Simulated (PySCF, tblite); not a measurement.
**C6H9BF2Se: geometry, infrared bands and NMR shifts**

Wanted: the infrared bands and NMR shifts of C6H9BF2Se (`C#C[C@@H](C[SeH])[C@@H](C)B(F)F`), by calculation.

Programs: tblite 0.8.0 and PySCF 2.14.0, with density-fitted response routines of our own. Each step states its level of theory. These are calculated values for one molecule in the gas phase, unless marked as measured. Atoms are numbered from 0 throughout.

## 1. The starting structure

19 atoms, charge 0, multiplicity 1; geometry from: force field or distance geometry start.

Bonds of the start (Å): C0–C1 1.21, C1–C2 1.49, C2–C3 1.48, C3–Se4 1.95, C2–C5 1.50, C5–C6 1.51, C5–B7 1.56, B7–F8 1.46, B7–F9 1.45, C0–H10 1.06, C2–H11 1.10, C3–H12 1.10, C3–H13 1.13, Se4–H14 1.52, C5–H15 1.13, C6–H16 1.11, C6–H17 1.12, C6–H18 1.09.

## 2. Relaxing the molecule with GFN2-xTB

Job settings and geometry (Å):

```
{"job": {"kind": "relax", "xc": "GFN2-xTB", "basis": "xTB"}, "charge": 0, "multiplicity": 1}
C      1.360200     1.767700    -1.989900
C      0.987000     0.924300    -1.211000
C      0.583700    -0.136000    -0.237500
C      1.612100    -0.143300     0.831900
Se     1.134400    -1.505200     2.142700
C     -0.814800     0.229200     0.176700
C     -1.668200     0.245500    -1.073500
B     -1.417900    -0.581900     1.358900
F     -2.299600     0.155800     2.258300
F     -1.614900    -2.018600     1.397700
H      1.664600     2.499700    -2.688800
H      0.582500    -1.091900    -0.786300
H      1.823300     0.829100     1.295500
H      2.575700    -0.506900     0.358400
H      1.782000    -2.833500     1.787100
H     -0.764900     1.304100     0.528100
H     -2.723200     0.507500    -0.852600
H     -1.233000     1.064700    -1.699300
H     -1.578700    -0.701000    -1.604000
```

Launch:

```
OMP_NUM_THREADS=1 python probes_run.py task.json out
```

The driver reads the jobs from task.json and runs them one after another.

The program printed:

```text
step      E/eV     max force
  0    -851.32055    3.836
  1    -851.93111    2.109
  2    -851.89371    6.384
  3    -852.17211    1.981
  4    -852.23110    0.680
  5    -852.30440    0.552
  6    -852.38267    0.511
  7    -852.40276    0.515
  8    -852.43902    0.365
  9    -852.45069    0.273
 10    -852.46279    0.228
 11    -852.47250    0.279
 12    -852.48409    0.304
 13    -852.49574    0.276
 14    -852.50867    0.270
 15    -852.52166    0.253
 16    -852.53414    0.230
 17    -852.54560    0.229
 18    -852.55718    0.335
 19    -852.56967    0.346
 20    -852.58242    0.291
 21    -852.59476    0.264
 22    -852.60635    0.251
 23    -852.61687    0.265
 24    -852.62616    0.255
 25    -852.63387    0.220
 26    -852.64041    0.205
 27    -852.64700    0.223
 28    -852.65387    0.172
 29    -852.66060    0.205
 30    -852.66703    0.174
 31    -852.67276    0.175
 32    -852.67743    0.177
 33    -852.68077    0.134
 34    -852.68287    0.106
 35    -852.68448    0.082
 36    -852.68635    0.088
 37    -852.68777    0.100
 38    -852.68942    0.089
 39    -852.69067    0.099
 40    -852.69198    0.096
 41    -852.69342    0.084
 42    -852.69496    0.085
 43    -852.69618    0.070
 44    -852.69715    0.065
 45    -852.69817    0.072
 46    -852.69928    0.076
 47    -852.70016    0.057
 48    -852.70065    0.049
 49    -852.70098    0.044
 50    -852.70138    0.058
 51    -852.70189    0.064
 52    -852.70233    0.045
 53    -852.70261    0.035
 54    -852.70278    0.029
 55    -852.70295    0.032
 56    -852.70311    0.033
 57    -852.70324    0.020
 58    -852.70332    0.024
 59    -852.70339    0.024
 60    -852.70347    0.023
 61    -852.70354    0.018
 62    -852.70359    0.015
 63    -852.70363    0.017
 64    -852.70368    0.018
 65    -852.70374    0.020
 66    -852.70382    0.020
 67    -852.70392    0.022
 68    -852.70404    0.029
 69    -852.70421    0.037
 70    -852.70445    0.041
 71    -852.70475    0.049
 72    -852.70504    0.042
 73    -852.70526    0.036
 74    -852.70540    0.022
 75    -852.70549    0.020
 76    -852.70555    0.017
 77    -852.70560    0.018
 78    -852.70565    0.018
 79    -852.70571    0.018
 80    -852.70576    0.021
 81    -852.70582    0.018
 82    -852.70588    0.019
 83    -852.70596    0.020
 84    -852.70606    0.024
 85    -852.70614    0.027
 86    -852.70620    0.019
 87    -852.70625    0.015
 88    -852.70630    0.015
 89    -852.70634    0.014
 90    -852.70636    0.011
 91    -852.70637    0.009
```

Hardware: 1 thread of Arm Neoverse N1, shared host.

Along the way: (not every step is listed) (the energy doesn't fall at every step)

| step | energy from step 0 (eV) | largest force (eV/Å) |
| --- | --- | --- |
| 0 | 0.0000 | 3.8360 |
| 1 | -0.6106 | 2.1088 |
| 2 | -0.5732 | 6.3835 |
| 3 | -0.8516 | 1.9805 |
| 4 | -0.9105 | 0.6803 |
| 5 | -0.9838 | 0.5515 |
| 6 | -1.0621 | 0.5107 |
| 7 | -1.0822 | 0.5146 |
| 8 | -1.1185 | 0.3654 |
| 15 | -1.2011 | 0.2528 |
| 22 | -1.2858 | 0.2509 |
| 29 | -1.3401 | 0.2054 |
| 36 | -1.3658 | 0.0877 |
| 43 | -1.3756 | 0.0699 |
| 50 | -1.3808 | 0.0576 |
| 57 | -1.3827 | 0.0199 |
| 64 | -1.3831 | 0.0182 |
| 71 | -1.3842 | 0.0495 |
| 78 | -1.3851 | 0.0181 |
| 85 | -1.3856 | 0.0267 |
| 86 | -1.3856 | 0.0194 |
| 87 | -1.3857 | 0.0149 |
| 88 | -1.3858 | 0.0153 |
| 89 | -1.3858 | 0.0138 |
| 90 | -1.3858 | 0.0108 |
| 91 | -1.3858 | 0.0095 |

Close pairs (by a distance rule), those that changed most:

| bond | before (Å) | after (Å) | change (Å) |
| --- | --- | --- | --- |
| B7–F8 | 1.460 | 1.332 | -0.128 |
| B7–F9 | 1.451 | 1.341 | -0.110 |
| Se4–H14 | 1.520 | 1.454 | -0.065 |
| C5–B7 | 1.555 | 1.606 | +0.051 |
| C2–C3 | 1.484 | 1.530 | +0.046 |
| C1–C2 | 1.495 | 1.451 | -0.044 |
| C3–H13 | 1.134 | 1.091 | -0.042 |
| C2–C5 | 1.504 | 1.543 | +0.039 |

The end geometry stands in the next job.

## 3. Vibrational analysis with GFN2-xTB

Job settings and geometry (Å):

```
{"job": {"kind": "ir", "xc": "GFN2-xTB", "basis": "xTB"}, "charge": 0, "multiplicity": 1}
C      1.512307     1.692975    -2.079490
C      1.126041     0.870543    -1.300555
C      0.654713    -0.086378    -0.316587
C      1.652782    -0.093988     0.842752
Se     1.000362    -1.176046     2.354421
C     -0.758554     0.272058     0.187065
C     -1.754053     0.293944    -0.981386
B     -1.260406    -0.782645     1.289230
F     -1.980943    -0.392894     2.339003
F     -1.456105    -2.064071     0.947458
H      1.844053     2.399694    -2.780153
H      0.618555    -1.080967    -0.779635
H      1.777024     0.913813     1.247846
H      2.629140    -0.476441     0.540508
H      1.103742    -2.451123     1.662327
H     -0.717189     1.278209     0.619962
H     -2.737642     0.591802    -0.627286
H     -1.427656     0.996078    -1.745988
H     -1.835974    -0.695313    -1.426954
```

The program printed:

```text
mode    cm-1     km/mol
  1      40.4      0.38
  2      87.1      3.43
  3     115.1     13.15
  4     118.8      4.77
  5     151.4      0.52
  6     170.1      3.16
  7     198.5     11.99
  8     212.2      2.43
  9     231.0      5.97
 10     232.7      1.19
 11     344.7      4.26
 12     372.6     18.49
 13     404.2     11.03
 14     435.2      8.42
 15     466.1     72.29
 16     486.0     61.07
 17     528.1    210.75
 18     596.7      3.54
 19     656.1     14.38
 20     668.4     15.42
 21     680.1     15.38
 22     738.8     39.75
 23     822.0      8.49
 24     916.8     16.88
 25    1003.1     24.82
 26    1030.0      9.35
 27    1045.8     14.80
 28    1055.8      6.87
 29    1097.7     11.19
 30    1143.7    119.65
 31    1173.2    114.27
 32    1184.5    173.34
 33    1186.2     39.04
 34    1230.9    116.99
 35    1273.2     15.40
 36    1289.4     40.41
 37    1322.8      6.81
 38    1410.1      0.62
 39    1422.2      2.25
 40    1496.7      4.06
 41    1498.6      5.17
 42    2015.5    350.42
 43    2286.9      5.98
 44    2903.5     19.15
 45    2936.5     36.93
 46    2958.0     18.00
 47    2968.9      9.61
 48    3024.0     26.55
 49    3032.9     28.47
 50    3044.9     21.95
 51    3396.5      5.73
```

Hardware: 1 thread of Arm Neoverse N1, shared host.

Which atoms move in the most intense modes:

```
cm⁻¹  km/mol                                 atoms
 466    72.3             B7 19 %, C3 18 %, C1 16 %
 486    61.1    F8 28 %, B7 26 %, F9 20 %, C1 11 %
 528   210.8             B7 38 %, C6 13 %, C5 11 %
1144   119.7            B7 28 %, H12 16 %, C5 10 %
1173   114.3  B7 30 %, H15 15 %, C2 13 %, H12 10 %
1184   173.3             B7 49 %, C5 13 %, F9 13 %
1231   117.0  H11 31 %, B7 21 %, H15 15 %, C2 12 %
2016   350.4                              H14 99 %
```

## 4. Nuclear shieldings: PBE0/pcSseg-1

Settings changed since step 3:

```diff
@@ -1,2 +1,2 @@
-{"job": {"kind": "ir", "xc": "GFN2-xTB", "basis": "xTB"}, "charge": 0, "multiplicity": 1}
+{"job": {"kind": "nmr", "xc": "PBE0", "basis": "pcSseg-1"}, "charge": 0, "multiplicity": 1}
 C      1.512307     1.692975    -2.079490
```

Method: GIAO PBE0/pcSseg-1 NMR shielding, non-relativistic, gas phase.

The program printed:

```text
coarse grid: 76440 points
cycle   1  E = -2859.0003206587  dE =  2.448e-01  |g| = 9.894e-01  |ddm| = 4.324e+00
cycle   2  E = -2858.9503646073  dE =  4.996e-02  |g| = 1.063e+00  |ddm| = 1.469e+00
cycle   3  E = -2859.1078125754  dE = -1.574e-01  |g| = 1.699e-01  |ddm| = 8.816e-01
cycle   4  E = -2859.1116319091  dE = -3.819e-03  |g| = 5.029e-02  |ddm| = 1.410e-01
cycle   5  E = -2859.1120347245  dE = -4.028e-04  |g| = 2.081e-02  |ddm| = 5.874e-02
cycle   6  E = -2859.1121335933  dE = -9.887e-05  |g| = 6.886e-03  |ddm| = 2.149e-02
cycle   7  E = -2859.1121448723  dE = -1.128e-05  |g| = 1.319e-03  |ddm| = 6.084e-03
cycle   8  E = -2859.1121453076  dE = -4.353e-07  |g| = 3.785e-04  |ddm| = 1.742e-03
final grid: 163088 points
cycle   9  E = -2859.1121474822  dE = -9.096e-08  |g| = 4.477e-04  |ddm| = 3.460e-03
cycle  10  E = -2859.1121474588  dE =  2.345e-08  |g| = 5.475e-04  |ddm| = 1.071e-03
cycle  11  E = -2859.1121475315  dE = -7.271e-08  |g| = 7.418e-05  |ddm| = 5.870e-04
cycle  12  E = -2859.1121475328  dE = -1.304e-09  |g| = 2.024e-05  |ddm| = 6.981e-05
cycle  13  E = -2859.1121475329  dE = -7.913e-11  |g| = 8.393e-06  |ddm| = 2.560e-05
converged SCF energy = -2859.1121475329

GIAO shielding tensors (ppm)
atom      isotropic    diamagn.    paramagn.     s11        s22        s33       span
  0 C      107.803     259.121    -151.318     36.348     41.966    245.095    208.748
  1 C       96.041     259.551    -163.510     -5.781     -3.721    297.624    303.405
  2 C      145.282     247.790    -102.508    123.529    151.916    160.400     36.871
  3 C      146.892     245.689     -98.797    116.422    152.049    172.205     55.783
  4 Se    1788.161    3000.962   -1212.802   1525.813   1685.160   2153.509    627.696
  5 C      152.120     253.754    -101.634    145.673    148.008    162.680     17.006
  6 C      171.566     245.621     -74.054    161.243    165.400    188.056     26.813
  7 B       77.505     189.101    -111.595     51.757     87.173     93.586     41.829
  8 F      262.086     464.320    -202.233    159.467    275.584    351.209    191.742
  9 F      267.113     469.562    -202.449    150.869    263.965    386.504    235.635
 10 H       29.967      34.654      -4.686     24.468     24.856     40.577     16.109
 11 H       29.367      30.769      -1.402     25.943     29.606     32.551      6.608
 12 H       29.403      29.490      -0.087     23.403     28.986     35.820     12.417
 13 H       28.324      28.783      -0.459     20.941     28.533     35.499     14.558
 14 H       29.570      30.093      -0.522     22.076     24.746     41.890     19.814
 15 H       30.898      32.845      -1.947     27.893     29.993     34.807      6.913
 16 H       30.521      28.281       2.240     25.337     28.036     38.191     12.854
 17 H       29.924      29.546       0.378     24.236     29.811     35.724     11.488
 18 H       30.852      29.575       1.278     26.457     29.038     37.062     10.604
```

Wall time 2.2 min (1 thread of Arm Neoverse N1, shared host); peak memory 1.1 GiB.

The references, computed at this level on geometries of the same kind, shield at (ppm): ¹H TMS 31.72, ¹³C TMS 186.9, ¹⁹F CFCl3 170.9, ¹¹B BF3·OEt2 100.1, ⁷⁷Se Me2Se 1758. Their shielding less the atom's gives the shift. The references are single molecules in the gas phase, so shifts against H2O, NH3, PH3, H3PO4 or CFCl3 are not on the usual liquid scales and can be off by tens of ppm. Atoms listed in one row are averaged.

```
        atoms                           environment  σ (ppm)  δ (ppm)
           C1                         alkyne carbon     96.0     90.9
           C0                terminal alkyne carbon    107.8     79.1
           C2                    propargylic sp3 CH    145.3     41.6
           C3                  sp3 CH2 bonded to Se    146.9     40.0
           C5                    sp3 CH bonded to B    152.1     34.8
           C6                         methyl carbon    171.6     15.4
          H13   hydrogen on an sp3 CH2 bonded to Se    28.32     3.39
          H11      hydrogen on a propargylic sp3 CH    29.37     2.35
          H12   hydrogen on an sp3 CH2 bonded to Se    29.40     2.31
          H14    hydrogen on a selenium bonded to C    29.57     2.15
          H10  hydrogen on a terminal alkyne carbon    29.97     1.75
H16, H17, H18           hydrogen on a methyl carbon    30.43     1.28
          H15     hydrogen on an sp3 CH bonded to B    30.90     0.82
          Se4               selenium bonded to C, H     1788      -30
           B7                boron bonded to C, 2 F     77.5     22.6
       F8, F9                  fluorine bonded to B    264.6    -93.7
```

Charges from the same density, by scheme (e):

```csv
atoms,Mulliken,IAO,Hirshfeld,ESP fit
C0,-0.40,-0.25,-0.11,-0.32
C1,0.32,-0.03,-0.03,-0.33
C2,-0.26,-0.12,-0.02,0.74
C3,-0.19,-0.35,-0.07,-0.72
Se4,-0.17,0.18,0.14,-0.09
C5,-0.48,-0.27,-0.10,-0.23
C6,-0.22,-0.41,-0.12,-0.43
B7,0.87,0.60,0.22,0.85
"F8, F9",-0.32,-0.35,-0.17,-0.39
```

Mayer bond orders: C0–C1 2.49, C1–C2 1.05, C2–C3 0.99, C3–Se4 1.03, C2–C5 0.97, C5–C6 1.05, C5–B7 0.87, B7–F8 1.08, B7–F9 1.02.

Orbitals, density, ELF and potential are computed afterwards from the orbital file.

Frontier orbitals at PBE0/pcSseg-1, with the share of their density that lies nearest to each atom:

| orbital | energy (eV) | lies on |
| --- | --- | --- |
| HOMO | -7.46 | Se4 55 %; B7 7 %; C5 7 % |
| LUMO | -0.50 | Se4 38 %; C3 16 %; H14 13 % |

ELF in a plane through or near 10 of the atoms.

Ten even steps from ' ' (0.00) to '@' (1.00):
```
                                                        
                                                        
                            ..                          
                        ..##@@%%..                      
                  ::++--==@@@@@@==                      
                  @@@@@@**##@@%%..                      
                  ##@@@@##..++--                        
              ..    ==**++%%%%++==......                
        ..::::++++--..  ::**::##**--  ..                
      --@@@@%%**##%%**++++%%**####  ....                
      **@@@@@@..--**::%%++####------::..                
      ++@@@@@@::++**--##++**++..--##%%**==..            
        ++**++**####++::++%%++**++..::****..            
            ..==++--    ==--::##--**##::++..            
              ....    ..%%@@##==**::--##**::            
                      --@@@@++..++%%%%%%**::            
                        ++++    --**##**==              
                                  ::::..                
                                                        
                                                        
```
The map spans 13.4 Å across and 10.9 Å up, centred on the molecule. Atoms in the plane (x, y in Å): C0 (-3.0, -0.4), C1 (-1.9, -0.5), C3 (0.1, -1.8), Se4 (2.0, -1.9), C5 (0.3, 0.7), C6 (-0.3, 2.0), B7 (1.9, 0.6), H10 (-4.1, -0.4), H16 (0.2, 2.8), H17 (-1.3, 2.1).

log10 of the density (e/Å³) in the same plane.

Ten even steps from '0' (-4.0) to '9' (1.7):
```
0000000000000000000000000000
0000000000000110000000000000
0000000000112222100000000000
0000000001234444310000000000
0000000013445665421000000000
0000000124566776432221000000
0000011234677876444432100000
0000123334556776656553200000
0001344555556777687653200000
0013456666666776666543200000
0013567877777766565543100000
0013567777767765566543210000
0012445666656776677654310000
0001233444446787799754310000
0000112333346766677654210000
0000000112245655555543210000
0000000000123443444432100000
0000000000012222233221000000
0000000000000000111100000000
0000000000000000000000000000
```
The map spans 13.4 Å across and 10.9 Å up, centred on the molecule. Atoms in the plane (x, y in Å): C0 (-3.0, -0.4), C1 (-1.9, -0.5), C3 (0.1, -1.8), Se4 (2.0, -1.9), C5 (0.3, 0.7), C6 (-0.3, 2.0), B7 (1.9, 0.6), H10 (-4.1, -0.4), H16 (0.2, 2.8), H17 (-1.3, 2.1).

On the surface of density 0.002 e/bohr³ the electrostatic potential runs from -1.15 V near F8 to 1.41 V near H10.

## 5. Outcome

| quantity | value |
| --- | --- |
| strongest single infrared mode (GFN2-xTB) | 2016 cm⁻¹, 350 km/mol |
| zero-point energy (GFN2-xTB) | 84.5 kcal/mol |
| ¹³C shifts against TMS (PBE0/pcSseg-1) | 90.9, 79.1, 41.6, 40.0, 34.8, 15.4 ppm |
| ¹H shifts against TMS (PBE0/pcSseg-1, means over atoms taken as alike) | 3.39, 2.35, 2.31, 2.15, 1.75, 1.28, 0.82 ppm |
| ⁷⁷Se shifts against Me2Se (PBE0/pcSseg-1) | -30 ppm |
| ¹¹B shifts against BF3·OEt2 (PBE0/pcSseg-1) | 22.6 ppm |
| ¹⁹F shifts against CFCl3 (PBE0/pcSseg-1, means over atoms taken as alike) | -93.7 ppm |
| surface potential, least and greatest | -1.15 V and 1.41 V |

**Reading.** Relaxing lowered the energy by 1.386 eV in 91 steps; the close pair that moved most is B7–F8, from 1.460 to 1.332 Å. No mode is imaginary among the 51: a minimum at this level. The strongest single mode, at 2016 cm⁻¹, moves mainly H14. Unscaled tight-binding wavenumbers are off by several per cent, some by more. Its intensities can rank the bands wrongly. At PBE0/pcSseg-1: The largest span, 628 ppm, is at Se4, where the paramagnetic term is -1213 ppm. At PBE0/pcSseg-1, counted by nearest atom on the grid, the HOMO lies on Se4 55 %; B7 7 %, the LUMO on Se4 38 %; C3 16 %. Spin-orbit coupling is left out, which matters for shieldings and couplings at and beside the heavy atoms.
